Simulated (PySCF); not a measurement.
# One shape, several levels: GeSiH6O2 (SMILES O[SiH2][O][GeH3])

Wanted: a comparison of 5 runs (HF/STO-3G, HF/3-21G, B3LYP/6-31G*, CAM-B3LYP/6-311G**, PBE0/aug-cc-pVDZ) of GeSiH6O2. Input form: a Python script.

Program for the calculation: PySCF 2.14.0.

## (1) Starting point

GeSiH6O2: 10 atoms, total charge 0, spin state singlet. SMILES: `O[SiH2][O][GeH3]`. Geometry: relaxed at PBE0-D4/def2-TZVP. This is one conformer, not always the lowest.

Bond lengths: O1–Si2 1.644 Å, Si2–O3 1.628 Å, O3–Ge4 1.779 Å, O1–H5 0.958 Å, Si2–H6 1.484 Å, Si2–H7 1.482 Å, Ge4–H8 1.536 Å, Ge4–H9 1.533 Å, Ge4–H10 1.538 Å. Some angles: O1–Si2–O3 112.9°, Si2–O3–Ge4 133.2°, O1–Si2–H6 110.7°, O1–Si2–H7 104.1°, O3–Si2–H6 106.1°, O3–Si2–H7 110.8°, Si2–O1–H5 117.7°, O3–Ge4–H8 108.0°, O3–Ge4–H9 105.7°, O3–Ge4–H10 108.6°.

## (2) Energy and forces at HF/STO-3G (run 1)

Contents of input.py:

```python
from pyscf import gto, scf

molecule = gto.Mole()
molecule.atom = '''
O     -0.957000     0.534300    -1.837000
Si    -0.269600     1.231000    -0.516600
O     -0.183600     0.224100     0.759400
Ge     0.677700    -1.306100     1.047300
H     -1.897200     0.352500    -1.805900
H     -1.065300     2.399400    -0.065200
H      1.086100     1.615800    -0.975900
H     -0.235000    -2.455400     0.594700
H      0.937500    -1.358000     2.557200
H      1.989300    -1.288900     0.244900
'''
molecule.max_memory = 1860
molecule.charge = 0
molecule.spin = 0
molecule.verbose = 3
molecule.basis = 'sto-3g'
molecule.build()

mf = scf.RHF(molecule)
mf.conv_tol = 1e-10
mf.kernel()
if not mf.converged:
    mf = mf.newton().run(mf.mo_coeff, mf.mo_occ)

etot = mf.e_tot
print('E = %.10f Eh' % etot)
grad = mf.nuc_grad_method().kernel()
dip = mf.dip_moment()
pop, q = mf.mulliken_pop()
```

The run is started by

```bash
$ OMP_NUM_THREADS=1 python input.py
```

The program printed:

```text
converged SCF energy = -2488.58517111393
E = -2488.5851711139 Eh
--------------- RHF gradients ---------------
         x                y                z
0 O    -0.0290021650     0.0050373173     0.0207997007
1 Si    -0.0124214748    -0.0322724473    -0.0075089803
2 O    -0.0150126499     0.0374078768    -0.0148494460
3 Ge     0.0074929383    -0.0166699884     0.0077496787
4 H     0.0266314476     0.0007182169    -0.0116884944
5 H    -0.0176089193     0.0220419473     0.0097086352
6 H     0.0279330930     0.0052904865    -0.0088961871
7 H    -0.0243492218    -0.0261559487    -0.0116730965
8 H     0.0051872493     0.0009428891     0.0372738167
9 H     0.0311497027     0.0036596505    -0.0209156270
----------------------------------------------
Dipole moment(X, Y, Z, Debye): -0.22314, -0.48915,  0.58583
 ** Mulliken pop  **
pop of  0 O 1s            1.99762
pop of  0 O 2s            1.82094
pop of  0 O 2px           1.22550
pop of  0 O 2py           1.83719
pop of  0 O 2pz           1.63317
pop of  1 Si 1s           1.99960
pop of  1 Si 2s           1.98708
pop of  1 Si 3s           1.08706
pop of  1 Si 2px          1.96561
pop of  1 Si 2py          1.96534
pop of  1 Si 2pz          1.96372
pop of  1 Si 3px          0.76663
pop of  1 Si 3py          0.68650
pop of  1 Si 3pz          0.55639
pop of  2 O 1s            1.99770
pop of  2 O 2s            1.81974
pop of  2 O 2px           1.77325
pop of  2 O 2py           1.41059
pop of  2 O 2pz           1.60770
pop of  3 Ge 1s           1.99998
pop of  3 Ge 2s           1.99877
pop of  3 Ge 3s           1.99752
pop of  3 Ge 4s           1.16808
pop of  3 Ge 2px          1.99957
pop of  3 Ge 2py          1.99956
pop of  3 Ge 2pz          1.99958
pop of  3 Ge 3px          1.98063
pop of  3 Ge 3py          1.98006
pop of  3 Ge 3pz          1.98106
pop of  3 Ge 4px          0.76381
pop of  3 Ge 4py          0.67215
pop of  3 Ge 4pz          0.81883
pop of  3 Ge 3dxy         1.98204
pop of  3 Ge 3dyz         1.99660
pop of  3 Ge 3dz^2        1.97938
pop of  3 Ge 3dxz         1.98748
pop of  3 Ge 3dx2-y2      1.99059
pop of  4 H 1s            0.83058
pop of  5 H 1s            1.18284
pop of  6 H 1s            1.18244
pop of  7 H 1s            1.13691
pop of  8 H 1s            1.13218
pop of  9 H 1s            1.13805
 ** Mulliken atomic charges  **
charge of    0O =     -0.51442
charge of    1Si =      1.02207
charge of    2O =     -0.60897
charge of    3Ge =      0.70432
charge of    4H =      0.16942
charge of    5H =     -0.18284
charge of    6H =     -0.18244
charge of    7H =     -0.13691
charge of    8H =     -0.13218
charge of    9H =     -0.13805
```

Run time: 2.7 s. Hardware: 1 thread of Intel Xeon Platinum 8488C (Sapphire Rapids), shared host; peak memory 0.12 GiB.

## (3) Energy and gradient at HF/3-21G (run 2)

Contents of calc.py:

```python
import pyscf.grad
from pyscf import gto

molecule = gto.M(
    atom='''
O     -1.808468     1.009681    -3.471427
Si    -0.509470     2.326253    -0.976233
O     -0.346954     0.423488     1.435058
Ge     1.280667    -2.468171     1.979110
H     -3.585188     0.666128    -3.412656
H     -2.013125     4.534209    -0.123210
H      2.052432     3.053419    -1.844184
H     -0.444086    -4.640034     1.123820
H      1.771618    -2.566248     4.832408
H      3.759232    -2.435668     0.462794
''',
    basis='3-21g',
    unit='bohr',
    max_memory=1860,
    verbose=4,
)

mf = molecule.RHF()
mf.conv_tol = 1e-10
mf.kernel()
if not mf.converged:
    mf = mf.newton().run(mf.mo_coeff, mf.mo_occ)

e_tot = mf.e_tot
print(f'total energy: {e_tot:.8f} hartree')
grad = mf.Gradients().kernel()
dip = mf.dip_moment()
pop, q = mf.mulliken_pop()
```

The run is started by

```bash
$ OMP_NUM_THREADS=1 python calc.py
```

The program printed:

```text
PySCF version 2.14.0

[... 64 lines left out ...]
converged SCF energy = -2505.21926058174
total energy: -2505.21926058 hartree
[... 11 lines left out ...]
Dipole moment(X, Y, Z, Debye): -0.51583, -1.12860,  0.60622
[... 37 lines left out ...]
pop of  3 Ge 2px          1.99812
pop of  3 Ge 2py          1.99796
pop of  3 Ge 2pz          1.99817
pop of  3 Ge 3px          1.98524
pop of  3 Ge 3py          1.98431
pop of  3 Ge 3pz          1.98569
pop of  3 Ge 4px          0.49764
pop of  3 Ge 4py          0.39948
pop of  3 Ge 4pz          0.55217
pop of  3 Ge 5px          0.12779
pop of  3 Ge 5py          0.06669
pop of  3 Ge 5pz          0.15268
pop of  3 Ge 3dxy         1.98919
pop of  3 Ge 3dyz         1.99733
pop of  3 Ge 3dz^2        1.99022
pop of  3 Ge 3dxz         1.99463
pop of  3 Ge 3dx2-y2      1.99513
pop of  4 H 1s            0.41813
pop of  4 H 2s            0.17449
pop of  5 H 1s            0.43756
pop of  5 H 2s            0.84372
pop of  6 H 1s            0.43781
pop of  6 H 2s            0.83647
pop of  7 H 1s            0.41706
pop of  7 H 2s            0.79948
pop of  8 H 1s            0.41706
pop of  8 H 2s            0.79590
pop of  9 H 1s            0.41608
pop of  9 H 2s            0.79959
 ** Mulliken atomic charges  **
charge of    0O =     -0.87500
charge of    1Si =      1.51395
charge of    2O =     -1.01647
charge of    3Ge =      1.17086
charge of    4H =      0.40739
charge of    5H =     -0.28129
charge of    6H =     -0.27427
charge of    7H =     -0.21654
charge of    8H =     -0.21296
charge of    9H =     -0.21567
```

It took 2.6 s on 1 thread of Intel Xeon Platinum 8488C (Sapphire Rapids), shared host; peak memory 0.13 GiB.

## (4) Energy and gradient at B3LYP/6-31G(d) (Cartesian functions) (run 3)

Contents of job.py:

```python
# O[SiH2][O][GeH3]
from pyscf import gto, dft

mol = gto.Mole()
mol.atom = [
    ('O', (-0.957000, 0.534300, -1.837000)),
    ('Si', (-0.269600, 1.231000, -0.516600)),
    ('O', (-0.183600, 0.224100, 0.759400)),
    ('Ge', (0.677700, -1.306100, 1.047300)),
    ('H', (-1.897200, 0.352500, -1.805900)),
    ('H', (-1.065300, 2.399400, -0.065200)),
    ('H', (1.086100, 1.615800, -0.975900)),
    ('H', (-0.235000, -2.455400, 0.594700)),
    ('H', (0.937500, -1.358000, 2.557200)),
    ('H', (1.989300, -1.288900, 0.244900)),
]
mol.max_memory = 1860
mol.charge = 0
mol.verbose = 3
mol.basis = '6-31g*'
mol.cart = True
mol.build()

mf = dft.RKS(mol, xc='b3lyp')
mf.conv_tol = 1e-10
mf.grids.level = 5
mf.kernel()
if not mf.converged:
    mf = mf.newton().run(mf.mo_coeff, mf.mo_occ)

e_tot = mf.e_tot
print('E = %.10f Eh' % e_tot)
grad = mf.nuc_grad_method().kernel()
mf.analyze()
```

The run is started by

```bash
$ OMP_NUM_THREADS=1 python job.py
```

The program printed:

```text
converged SCF energy = -2520.39981431798
[... 15 lines left out ...]
MO #6   energy= -44.3553845409593  occ= 2
[... 8 lines left out ...]
MO #15  energy= -3.66321123725553  occ= 2
[... 8 lines left out ...]
MO #24  energy= -0.589775338995349 occ= 2
[... 8 lines left out ...]
MO #33  energy= -0.305144433816654 occ= 2
[... 8 lines left out ...]
MO #42  energy= 0.151826462127791  occ= 0
[... 8 lines left out ...]
MO #51  energy= 0.373417074017898  occ= 0
[... 8 lines left out ...]
MO #60  energy= 0.783837313984621  occ= 0
[... 8 lines left out ...]
MO #69  energy= 1.12434253005084   occ= 0
[... 8 lines left out ...]
MO #78  energy= 1.81147416294853   occ= 0
[... 8 lines left out ...]
MO #87  energy= 2.94170446684623   occ= 0
[... 8 lines left out ...]
MO #96  energy= 86.678156930919    occ= 0
[... 11 lines left out ...]
Dipole moment(X, Y, Z, Debye): -0.56924, -1.18161,  0.50088
```

Run time: 39 s. Hardware: 1 thread of Intel Xeon Platinum 8488C (Sapphire Rapids), shared host; peak memory 0.95 GiB.

Run 4 isn't shown in full; the table further down has it.

## (5) Energy and forces at PBE0/aug-cc-pVDZ (run 5)

Contents of input.py:

```python
from pyscf import gto, dft

mol = gto.Mole()
mol.atom = '''
O     -1.808468     1.009681    -3.471427
Si    -0.509470     2.326253    -0.976233
O     -0.346954     0.423488     1.435058
Ge     1.280667    -2.468171     1.979110
H     -3.585188     0.666128    -3.412656
H     -2.013125     4.534209    -0.123210
H      2.052432     3.053419    -1.844184
H     -0.444086    -4.640034     1.123820
H      1.771618    -2.566248     4.832408
H      3.759232    -2.435668     0.462794
'''
mol.spin = 0
mol.basis = 'aug-cc-pvdz'
mol.unit = 'bohr'
mol.verbose = 4
mol.max_memory = 1860
mol.build()

myscf = dft.RKS(mol, xc='pbe0')
myscf.conv_tol = 1e-10
myscf.grids.level = 5
myscf.kernel()
if not myscf.converged:
    myscf = myscf.newton().run(myscf.mo_coeff, myscf.mo_occ)

etot = myscf.e_tot
print('Final energy', etot)
grad = myscf.nuc_grad_method().kernel()
myscf.analyze()
```

The run is started by

```bash
$ OMP_NUM_THREADS=1 python input.py
```

The program printed:

```text
PySCF version 2.14.0

[... 95 lines left out ...]
Two-electron Energy =                 1343.689746607203006
[... 16 lines left out ...]
MO #13  energy= -4.48173983777218  occ= 2
[... 14 lines left out ...]
MO #28  energy= -0.423151684551505 occ= 2
[... 14 lines left out ...]
MO #43  energy= 0.0441150999717499 occ= 0
[... 14 lines left out ...]
MO #58  energy= 0.167345537295426  occ= 0
[... 14 lines left out ...]
MO #73  energy= 0.315632200730239  occ= 0
[... 14 lines left out ...]
MO #88  energy= 0.489467224686916  occ= 0
[... 14 lines left out ...]
MO #103 energy= 0.733502113512261  occ= 0
[... 14 lines left out ...]
MO #118 energy= 1.0673171304522    occ= 0
[... 14 lines left out ...]
MO #133 energy= 1.6912267240353    occ= 0
[... 14 lines left out ...]
MO #148 energy= 2.1360722488357    occ= 0
[... 14 lines left out ...]
MO #163 energy= 3.85626255671504   occ= 0
[... 137 lines left out ...]
pop of  6 H 3pz           0.00075
pop of  7 H 1s            1.05575
pop of  7 H 2s            0.00361
pop of  7 H 3s            0.00069
pop of  7 H 2px           0.00099
pop of  7 H 2py           0.00112
pop of  7 H 2pz           0.00041
pop of  7 H 3px           0.00038
pop of  7 H 3py           0.00072
pop of  7 H 3pz           0.00056
pop of  8 H 1s            1.04763
pop of  8 H 2s            0.00373
pop of  8 H 3s            0.00065
pop of  8 H 2px           0.00022
pop of  8 H 2py           0.00024
pop of  8 H 2pz           0.00211
pop of  8 H 3px           0.00059
pop of  8 H 3py           0.00063
pop of  8 H 3pz           0.00056
pop of  9 H 1s            1.05858
pop of  9 H 2s            0.00352
pop of  9 H 3s            0.00062
pop of  9 H 2px           0.00159
pop of  9 H 2py           0.00021
pop of  9 H 2pz           0.00072
pop of  9 H 3px           0.00060
pop of  9 H 3py           0.00038
pop of  9 H 3pz           0.00052
 ** Mulliken atomic charges  **
charge of    0O =     -0.75334
charge of    1Si =      1.06247
charge of    2O =     -0.81309
charge of    3Ge =      0.61043
charge of    4H =      0.34421
charge of    5H =     -0.13138
charge of    6H =     -0.13199
charge of    7H =     -0.06423
charge of    8H =     -0.05635
charge of    9H =     -0.06673
Dipole moment(X, Y, Z, Debye): -0.45044, -1.05195,  0.57128
```

Wall time 92 s (1 thread of Intel Xeon Platinum 8488C (Sapphire Rapids), shared host); peak memory 2 GiB.

## (6) All runs side by side

| run | level | Cartesian functions | integration grid | energy (Eh) | dipole moment (D) | HOMO energy (eV) | LUMO energy (eV) | wall time |
| --- | --- | --- | --- | --- | --- | --- | --- | --- |
| 1 | HF/STO-3G | no | – | -2488.585171 | 0.80 | -8.45 | 11.06 | 2.7 s |
| 2 | HF/3-21G | no | – | -2505.219261 | 1.38 | -11.83 | 3.87 | 2.6 s |
| 3 | B3LYP/6-31G* (Cartesian functions) | yes | 5 | -2520.399814 | 1.40 | -8.12 | 0.01 | 39 s |
| 4 | CAM-B3LYP/6-311G** | no | 5 | -2520.740372 | 1.39 | -9.91 | 0.93 | 92 s |
| 5 | PBE0/aug-cc-pVDZ | no | 5 | -2520.073740 | 1.28 | -8.52 | -0.36 | 92 s |

## (7) What came out

| quantity | value |
| --- | --- |
| run 5: total energy | -2520.07374 Eh |
| run 5: dipole moment | 1.28 D |
| run 5: HOMO energy | -8.52 eV |
| run 5: LUMO energy | -0.36 eV |
| run 5: HOMO–LUMO gap | 8.17 eV |
| run 5: largest force on an atom | 1.328 eV/Å |

In words: The dipole moment (its size) runs from 0.80 D (HF/STO-3G) to 1.40 D (B3LYP/6-31G*). The two ends differ in method and basis. The HOMO–LUMO gap runs from 8.13 eV (B3LYP/6-31G*) to 19.51 eV (HF/STO-3G). Totals of different functionals can't be ranked against each other. In run 1 the basis is minimal, so the values are rough. All runs together took 3.8 min, the longest 92 s.
